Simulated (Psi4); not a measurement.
# CsF (SMILES [F][Cs]): r2SCAN/def2-TZVP (core potential, sweep point 3)

Aim: the vertical ionisation energy of CsF at r2SCAN/def2-TZVP (core potential, sweep point 3), from 2 runs. Input form: a Python script.

The calculation is run with Psi4 1.11.

4 further runs of the same task are left out: 4 set aside as unsound or not needed.

### 1 The structure to begin with

The species is CsF (2 atoms), meant as a singlet with charge 0. SMILES: `[F][Cs]`. The bond length is the measured one.

Bond lengths: F1–Cs2 2.345 Å.

### 2 The energy at r2SCAN/def2-TZVP (core potential, sweep point 3)

The input, csf.py:

```python
import psi4

psi4.set_memory(1600000000)
psi4.set_num_threads(1)
psi4.set_output_file('csf.out', False)

geom = psi4.geometry("""
0 1
F      0.000000     0.000000     0.000000
Cs     0.000000     0.000000     2.345351
symmetry c1
""")

psi4.set_options(dict(reference='rks', puream=True, scf_type='pk', dft_radial_points=35, dft_spherical_points=110))

E = psi4.energy('r2scan/def2-TZVP')
print(f'r2scan/def2-TZVP energy: {E:.10f} Eh')
```

Started as:

```console
$ python csf.py
```

csf.out:

```text
Psi4 1.11 release

   => Loading Basis Set <=

    Name: DEF2-TZVP
    Role: ORBITAL
    Keyword: BASIS

    !!!  WARNING: ECP capability is in beta. Please check occupations closely.  !!!

         ---------------------------------------------------------
                                   SCF
                              RKS Reference
                        1 Threads,   1525 MiB Core
         ---------------------------------------------------------

  ==> Geometry <==

    Molecular point group: c1
    Full point group: C_inf_v

    Geometry (in Angstrom), charge = 0, multiplicity = 1:

       Center              X                  Y                   Z               Mass
    ------------   -----------------  -----------------  -----------------  -----------------
         F            0.000000000000     0.000000000000    -2.052021223611    18.998403162730
         CS           0.000000000000     0.000000000000     0.293329776389   132.905451961000

  Running in c1 symmetry.

  Rotational constants: A = ************  B =      0.18437  C =      0.18437 [cm^-1]
  Rotational constants: A = ************  B =   5527.26649  C =   5527.26649 [MHz]
  Nuclear repulsion =   18.275880268782796

  Charge       = 0
  Multiplicity = 1
  Electrons    = 18
  Nalpha       = 9
  Nbeta        = 9

  ==> Algorithm <==

  SCF Algorithm Type is PK.
  DIIS enabled.
  MOM disabled.
  Fractional occupation disabled.
  Guess Type is SAD.
  Energy threshold   = 1.00e-06
  Density threshold  = 1.00e-06
  Integral threshold = 1.00e-12

  ==> Primary Basis <==

  Basis Set: DEF2-TZVP
    Blend: DEF2-TZVP
    Number of shells: 22
    Number of basis functions: 60
    Number of Cartesian functions: 68
    Spherical Harmonics?: true
    Max angular momentum: 3

  Core potential: DEF2-TZVP
    Number of shells: 4
    Number of ECP primitives: 10
    Number of ECP core electrons: 46
    Max angular momentum: 3

  ==> DFT Potential <==

   => LibXC <=

    Version 7.1.2

   => Composite Functional: R2SCAN <=

    r2SCAN Meta-GGA XC Functional  (0.1021/acs.jpclett.0c02405)

    Deriv               =              1
    GGA                 =           TRUE
    Meta                =           TRUE

    Exchange Hybrid     =          FALSE
    MP2 Hybrid          =          FALSE

   => Exchange Functionals <=

    1.0000   XC_MGGA_X_R2SCAN

   => Correlation Functionals <=

    1.0000   XC_MGGA_C_R2SCAN

   => LibXC Density Thresholds  <==

    XC_MGGA_C_R2SCAN:  1.00E-15
    XC_MGGA_X_R2SCAN:  1.00E-11

   => Molecular Quadrature <=

    Radial Scheme          =       TREUTLER
    Pruning Scheme         =           NONE
    Nuclear Scheme         =       TREUTLER

    Blocking Scheme        =         OCTREE
    BS radius alpha        =              1
    Pruning alpha          =              1
    Radial Points          =             35
    Spherical Points       =            110
    Total Points           =           7449
    Total Blocks           =             89
    Max Points             =            248
    Max Functions          =             60
    Weights Tolerance      =       1.00E-15

  ==> Integral Setup <==

  Using in-core PK algorithm.
   Calculation information:
      Number of atoms:                   2
      Number of AO shells:              22
      Number of primitives:             36
      Number of atomic orbitals:        68
      Number of basis functions:        60

      Integral cutoff                 1.00e-12
      Number of threads:                 1

  Performing in-core PK
  Using 3350730 doubles for integral storage.
  We computed 31615 shell quartets total.
  Whereas there are 32131 unique shell quartets.

  ==> DiskJK: Disk-Based J/K Matrices <==

    J tasked:                  Yes
    K tasked:                   No
    wK tasked:                  No
    Memory [MiB]:             1115
    Schwarz Cutoff:          1E-12

  Cached 100.0% of DFT collocation blocks in 0.029 [GiB].

  Minimum eigenvalue in the overlap matrix is 1.6969385370E-02.
  Reciprocal condition number of the overlap matrix is 4.8545079254E-03.
    Using symmetric orthogonalization.

  ==> Pre-Iterations <==

  SCF Guess: Superposition of Atomic Densities via on-the-fly atomic UHF (no occupation information).

   -------------------------
    Irrep   Nso     Nmo
   -------------------------
     A         60      60
   -------------------------
    Total      60      60
   -------------------------

  ==> Iterations <==

                        Total Energy        Delta E     RMS |[F,P]|

   @RKS iter SAD:  -119.36212945924059   -1.19362e+02   0.00000e+00
   @RKS iter   1:  -119.88614824714712   -5.24019e-01   1.14791e-02 DIIS/ADIIS
   @RKS iter   2:  -107.67585370517325    1.22103e+01   3.66505e-02 DIIS/ADIIS
   @RKS iter   3:  -120.03195746229279   -1.23561e+01   3.55636e-03 DIIS/ADIIS
   @RKS iter   4:  -120.06179232716418   -2.98349e-02   9.54518e-04 DIIS/ADIIS
   @RKS iter   5:  -120.06269467811686   -9.02351e-04   1.09821e-03 DIIS/ADIIS
   @RKS iter   6:  -120.06420268433733   -1.50801e-03   9.59572e-05 DIIS
   @RKS iter   7:  -120.06421963973099   -1.69554e-05   8.67853e-06 DIIS
   @RKS iter   8:  -120.06421977355662   -1.33826e-07   1.05368e-06 DIIS
   @RKS iter   9:  -120.06421977481816   -1.26154e-09   2.99894e-07 DIIS
  Energy and wave function converged.

  ==> Post-Iterations <==

   Electrons on quadrature grid:
      Ntotal   =   18.0005319907 ; deviation = 5.320e-04

    Orbital Energies [Eh]
    ---------------------

    Doubly Occupied:

       1A    -24.274198     2A     -0.992330     3A     -0.907642
       4A     -0.482667     5A     -0.482667     6A     -0.467015
       7A     -0.193166     8A     -0.193166     9A     -0.182733

    Virtual:

      10A     -0.023718    11A      0.012055    12A      0.012055
      13A      0.018721    14A      0.029819    15A      0.029840
      16A      0.041966    17A      0.047617    18A      0.047617
      19A      0.065522    20A      0.072895    21A      0.072917
      22A      0.091082    23A      0.091082    24A      0.118871
      25A      0.310974    26A      0.310974    27A      0.348644
      28A      0.367025    29A      0.367040    30A      0.371090
      31A      0.371090    32A      0.389971    33A      0.538444
      34A      0.729412    35A      0.729412    36A      0.745798
      37A      0.995705    38A      2.101437    39A      2.115193
      40A      2.115193    41A      2.138148    42A      2.211123
      43A      3.389645    44A      3.389645    45A      3.406105
      46A      3.941124    47A      7.113635    48A      7.114938
      49A      7.149973    50A      7.149973    51A      7.169223
      52A      7.169223    53A      7.177782    54A      8.513453
      55A      8.515925    56A      8.517481    57A      8.517481
      58A      8.591988    59A     20.114501    60A     56.806502

    Final Occupation by Irrep:
              A
    DOCC [     9 ]
    NA   [     9 ]
    NB   [     9 ]

  @RKS Final Energy:  -120.06421977481816

   => Energetics <=

    Nuclear Repulsion Energy =             18.2758802687827959
    One-Electron Energy =                -211.4356719627287475
    Two-Electron Energy =                  86.8372929250247410
    DFT Exchange-Correlation Energy =     -13.7417210058969470
    Empirical Dispersion Energy =           0.0000000000000000
    VV10 Nonlocal Energy =                  0.0000000000000000
    Total Energy =                       -120.0642197748181559

Computation Completed

Properties will be evaluated at   0.000000,   0.000000,   0.000000 [a0]

Properties computed using the SCF density matrix

 Multipole Moments:

 ------------------------------------------------------------------------------------
     Multipole            Electronic (a.u.)      Nuclear  (a.u.)        Total (a.u.)
 ------------------------------------------------------------------------------------

 L = 1.  Multiply by 2.5417464519 to convert [e a0] to [Debye]
 Dipole X            :         -0.0000000            0.0000000           -0.0000000
 Dipole Y            :         -0.0000000            0.0000000           -0.0000000
 Dipole Z            :         32.8683023          -29.9110066            2.9572957
 Magnitude           :                                                    2.9572957

 ------------------------------------------------------------------------------------

	total time  =          1 seconds =       0.02 minutes
```

Standard output:

```text
r2scan/def2-TZVP energy: -120.0642197748 Eh
```

It took 3.3 s on 1 thread of Intel Xeon Platinum 8488C (Sapphire Rapids), shared host; peak memory 0.25 GiB.

### 3 The doublet cation, same level

The input, run.py:

```python
import psi4

psi4.set_memory(1600000000)
psi4.set_num_threads(1)
psi4.set_output_file('output.dat', False)

geom = psi4.geometry("""
1 2
F      0.000000     0.000000     0.000000
Cs     0.000000     0.000000     2.345351
units angstrom
symmetry c1
""")

psi4.set_options({
    'basis': 'def2-TZVP',
    'reference': 'uks',
    'puream': True,
    'scf_type': 'pk',
    'dft_radial_points': 35,
    'dft_spherical_points': 110,
    'maxiter': 150,
})

E, wfn = psi4.energy('r2scan', return_wfn=True)
print('E =', round(E, 9))
for k, v in sorted(psi4.core.scalar_variables().items()):
    print(f'{k:45s} {v:18.10f}')
```

Started as:

```console
$ python run.py
```

output.dat:

```text
Psi4 1.11 release

   => Loading Basis Set <=

    Name: DEF2-TZVP
    Role: ORBITAL
    Keyword: BASIS

    !!!  WARNING: ECP capability is in beta. Please check occupations closely.  !!!

         ---------------------------------------------------------
                                   SCF
                              UKS Reference
                        1 Threads,   1525 MiB Core
         ---------------------------------------------------------

  ==> Geometry <==

    Molecular point group: c1
    Full point group: C_inf_v

    Geometry (in Angstrom), charge = 1, multiplicity = 2:

       Center              X                  Y                   Z               Mass
    ------------   -----------------  -----------------  -----------------  -----------------
         F            0.000000000000     0.000000000000    -2.052021223611    18.998403162730
         CS           0.000000000000     0.000000000000     0.293329776389   132.905451961000

  Running in c1 symmetry.

  Rotational constants: A = ************  B =      0.18437  C =      0.18437 [cm^-1]
  Rotational constants: A = ************  B =   5527.26649  C =   5527.26649 [MHz]
  Nuclear repulsion =   18.275880268782796

  Charge       = 1
  Multiplicity = 2
  Electrons    = 17
  Nalpha       = 9
  Nbeta        = 8

  ==> Algorithm <==

  SCF Algorithm Type is PK.
  DIIS enabled.
  MOM disabled.
  Fractional occupation disabled.
  Guess Type is SAD.
  Energy threshold   = 1.00e-06
  Density threshold  = 1.00e-06
  Integral threshold = 1.00e-12

  ==> Primary Basis <==

  Basis Set: DEF2-TZVP
    Blend: DEF2-TZVP
    Number of shells: 22
    Number of basis functions: 60
    Number of Cartesian functions: 68
    Spherical Harmonics?: true
    Max angular momentum: 3

  Core potential: DEF2-TZVP
    Number of shells: 4
    Number of ECP primitives: 10
    Number of ECP core electrons: 46
    Max angular momentum: 3

  ==> DFT Potential <==

   => LibXC <=

    Version 7.1.2

   => Composite Functional: R2SCAN <=

    r2SCAN Meta-GGA XC Functional  (0.1021/acs.jpclett.0c02405)

    Deriv               =              1
    GGA                 =           TRUE
    Meta                =           TRUE

    Exchange Hybrid     =          FALSE
    MP2 Hybrid          =          FALSE

   => Exchange Functionals <=

    1.0000   XC_MGGA_X_R2SCAN

   => Correlation Functionals <=

    1.0000   XC_MGGA_C_R2SCAN

   => LibXC Density Thresholds  <==

    XC_MGGA_C_R2SCAN:  1.00E-15
    XC_MGGA_X_R2SCAN:  1.00E-11

   => Molecular Quadrature <=

    Radial Scheme          =       TREUTLER
    Pruning Scheme         =           NONE
    Nuclear Scheme         =       TREUTLER

    Blocking Scheme        =         OCTREE
    BS radius alpha        =              1
    Pruning alpha          =              1
    Radial Points          =             35
    Spherical Points       =            110
    Total Points           =           7449
    Total Blocks           =             89
    Max Points             =            248
    Max Functions          =             60
    Weights Tolerance      =       1.00E-15

  ==> Integral Setup <==

  Using in-core PK algorithm.
   Calculation information:
      Number of atoms:                   2
      Number of AO shells:              22
      Number of primitives:             36
      Number of atomic orbitals:        68
      Number of basis functions:        60

      Integral cutoff                 1.00e-12
      Number of threads:                 1

  Performing in-core PK
  Using 3350730 doubles for integral storage.
  We computed 31615 shell quartets total.
  Whereas there are 32131 unique shell quartets.

  ==> DiskJK: Disk-Based J/K Matrices <==

    J tasked:                  Yes
    K tasked:                   No
    wK tasked:                  No
    Memory [MiB]:             1115
    Schwarz Cutoff:          1E-12

  Cached 100.0% of DFT collocation blocks in 0.029 [GiB].

  Minimum eigenvalue in the overlap matrix is 1.6969385370E-02.
  Reciprocal condition number of the overlap matrix is 4.8545079254E-03.
    Using symmetric orthogonalization.

  ==> Pre-Iterations <==

  SCF Guess: Superposition of Atomic Densities via on-the-fly atomic UHF (no occupation information).

   -------------------------
    Irrep   Nso     Nmo
   -------------------------
     A         60      60
   -------------------------
    Total      60      60
   -------------------------

  ==> Iterations <==

                        Total Energy        Delta E     RMS |[F,P]|

   @UKS iter SAD:  -119.36212945924059   -1.19362e+02   0.00000e+00
   @UKS iter   1:  -119.70776632034448   -3.45637e-01   3.26940e-03 DIIS/ADIIS
   @UKS iter   2:  -119.71000480375341   -2.23848e-03   3.51713e-03 DIIS/ADIIS
   @UKS iter   3:  -119.72310404705749   -1.30992e-02   7.59274e-04 DIIS/ADIIS
   @UKS iter   4:  -119.72394779257957   -8.43746e-04   2.10351e-04 DIIS/ADIIS
   @UKS iter   5:  -119.72402297611798   -7.51835e-05   2.87845e-05 DIIS
   @UKS iter   6:  -119.72402420070665   -1.22459e-06   5.37742e-06 DIIS
   @UKS iter   7:  -119.72402425919316   -5.84865e-08   1.91324e-06 DIIS
   @UKS iter   8:  -119.72402426516035   -5.96719e-09   3.87410e-07 DIIS
  Energy and wave function converged.

  ==> Post-Iterations <==

   Electrons on quadrature grid:
      Nalpha   =    9.0001137573 ; deviation = 1.138e-04
      Nbeta    =    8.0004867857 ; deviation = 4.868e-04
      Ntotal   =   17.0006005430 ; deviation = 6.005e-04

   @Spin Contamination Metric:   2.943827506E-03
   @S^2 Expected:                7.500000000E-01
   @S^2 Observed:                7.529438275E-01
   @S   Expected:                5.000000000E-01
   @S   Observed:                5.000000000E-01

    Orbital Energies [Eh]
    ---------------------

    Alpha Occupied:

       1A    -24.778130     2A     -1.395112     3A     -1.230351
       4A     -0.776258     5A     -0.717485     6A     -0.717485
       7A     -0.650785     8A     -0.622740     9A     -0.622740

    Alpha Virtual:

      10A     -0.169306    11A     -0.132550    12A     -0.132548
      13A     -0.127677    14A     -0.127677    15A     -0.107284
      16A     -0.095904    17A     -0.095904    18A     -0.086817
      19A     -0.058321    20A     -0.043306    21A     -0.043306
      22A     -0.041885    23A     -0.041875    24A     -0.037512
      25A      0.135271    26A      0.135271    27A      0.149534
      28A      0.177731    29A      0.177731    30A      0.181859
      31A      0.187811    32A      0.187890    33A      0.315811
      34A      0.433926    35A      0.433926    36A      0.436378
      37A      0.696190    38A      1.669730    39A      1.669730
      40A      1.702033    41A      1.738707    42A      1.753324
      43A      2.911946    44A      2.963422    45A      2.963422
      46A      3.501131    47A      6.593018    48A      6.631622
      49A      6.656790    50A      6.656790    51A      6.696545
      52A      6.721188    53A      6.721188    54A      7.985230
      55A      7.985230    56A      8.036589    57A      8.055527
      58A      8.058043    59A     19.869848    60A     56.322663

    Beta Occupied:

       1A    -24.743297     2A     -1.304974     3A     -1.221741
       4A     -0.726077     5A     -0.714055     6A     -0.714055
       7A     -0.596294     8A     -0.596294

    Beta Virtual:

       9A     -0.494895    10A     -0.167553    11A     -0.131085
      12A     -0.131073    13A     -0.123746    14A     -0.123746
      15A     -0.104280    16A     -0.095116    17A     -0.095116
      18A     -0.082750    19A     -0.057534    20A     -0.042890
      21A     -0.042890    22A     -0.041847    23A     -0.041842
      24A     -0.033718    25A      0.137640    26A      0.137640
      27A      0.157058    28A      0.180555    29A      0.180555
      30A      0.185351    31A      0.190994    32A      0.191056
      33A      0.324121    34A      0.440991    35A      0.440991
      36A      0.476441    37A      0.717046    38A      1.704249
      39A      1.727879    40A      1.727879    41A      1.738418
      42A      1.864439    43A      2.986366    44A      2.986366
      45A      3.063586    46A      3.573316    47A      6.679870
      48A      6.702959    49A      6.702959    50A      6.721147
      51A      6.732055    52A      6.732055    53A      6.740538
      54A      8.055438    55A      8.057724    56A      8.097727
      57A      8.097727    58A      8.212572    59A     19.873995
      60A     56.332928

    Final Occupation by Irrep:
              A
    DOCC [     8 ]
    SOCC [     1 ]
    NA   [     9 ]
    NB   [     8 ]

  @UKS Final Energy:  -119.72402426516035

   => Energetics <=

    Nuclear Repulsion Energy =             18.2758802687827959
    One-Electron Energy =                -205.1722228816480538
    Two-Electron Energy =                  80.5875869759718171
    DFT Exchange-Correlation Energy =     -13.4152686282669151
    Empirical Dispersion Energy =           0.0000000000000000
    VV10 Nonlocal Energy =                  0.0000000000000000
    Total Energy =                       -119.7240242651603523

  UHF NO Occupations:
  HONO-2 :    7  A 1.9995062
  HONO-1 :    8  A 1.9993413
  HONO-0 :    9  A 1.0000000
  LUNO+0 :   10  A 0.0006587
  LUNO+1 :   11  A 0.0004938
  LUNO+2 :   12  A 0.0001556
  LUNO+3 :   13  A 0.0001556

Computation Completed

Properties will be evaluated at   0.000000,   0.000000,   0.000000 [a0]

Properties computed using the SCF density matrix

 Multipole Moments:

 ------------------------------------------------------------------------------------
     Multipole            Electronic (a.u.)      Nuclear  (a.u.)        Total (a.u.)
 ------------------------------------------------------------------------------------

 L = 1.  Multiply by 2.5417464519 to convert [e a0] to [Debye]
 Dipole X            :         -0.0000004            0.0000000           -0.0000004
 Dipole Y            :         -0.0000000            0.0000000           -0.0000000
 Dipole Z            :         30.5976974          -29.9110066            0.6866908
 Magnitude           :                                                    0.6866908

 ------------------------------------------------------------------------------------

	total time  =          1 seconds =       0.02 minutes
```

Standard output:

```text
E = -119.724024265
CURRENT ENERGY                                   -119.7240242652
CURRENT REFERENCE ENERGY                         -119.7240242652
DD SOLVATION ENERGY                                 0.0000000000
DFT FUNCTIONAL TOTAL ENERGY                      -119.7240242652
DFT TOTAL ENERGY                                 -119.7240242652
DFT VV10 ENERGY                                     0.0000000000
DFT XC ENERGY                                     -13.4152686283
GRID ELECTRONS ALPHA                                9.0001137573
GRID ELECTRONS BETA                                 8.0004867857
GRID ELECTRONS TOTAL                               17.0006005430
NUCLEAR REPULSION ENERGY                           18.2758802688
ONE-ELECTRON ENERGY                              -205.1722228816
PCM POLARIZATION ENERGY                             0.0000000000
PE ENERGY                                           0.0000000000
SCF ITERATION ENERGY                             -119.7240242652
SCF ITERATIONS                                      8.0000000000
SCF TOTAL ENERGY                                 -119.7240242652
TWO-ELECTRON ENERGY                                80.5875869760
XC GRID RADIAL POINTS                              35.0000000000
XC GRID SPHERICAL POINTS                          110.0000000000
XC GRID TOTAL POINTS                             7449.0000000000
```

Wall time 2.8 s (1 thread of Intel Xeon Platinum 8488C (Sapphire Rapids), shared host); peak memory 0.24 GiB.

### 4 What came out

Level: r2SCAN/def2-TZVP (core potential, sweep point 3).

| quantity | value |
| --- | --- |
| singlet CsF: total energy | -120.06422 Eh |
| singlet CsF: dipole moment | 7.52 D |
| singlet CsF: HOMO energy | -4.97 eV |
| singlet CsF: LUMO energy | -0.65 eV |
| singlet CsF: HOMO–LUMO gap | 4.33 eV |
| doublet cation: total energy | -119.72402 Eh |
| doublet cation: HOMO energy (highest over α and β) | -16.23 eV |
| doublet cation: LUMO energy (lowest over α and β) | -13.47 eV |
| doublet cation: ⟨S²⟩ | 0.753 |
| vertical ionisation energy (to the doublet cation) | 9.257 eV |

In words: Removing an electron at fixed nuclei costs 9.26 eV (893 kJ/mol). The negative HOMO energy of the first species, 4.97 eV, lies 4.28 eV below that difference.
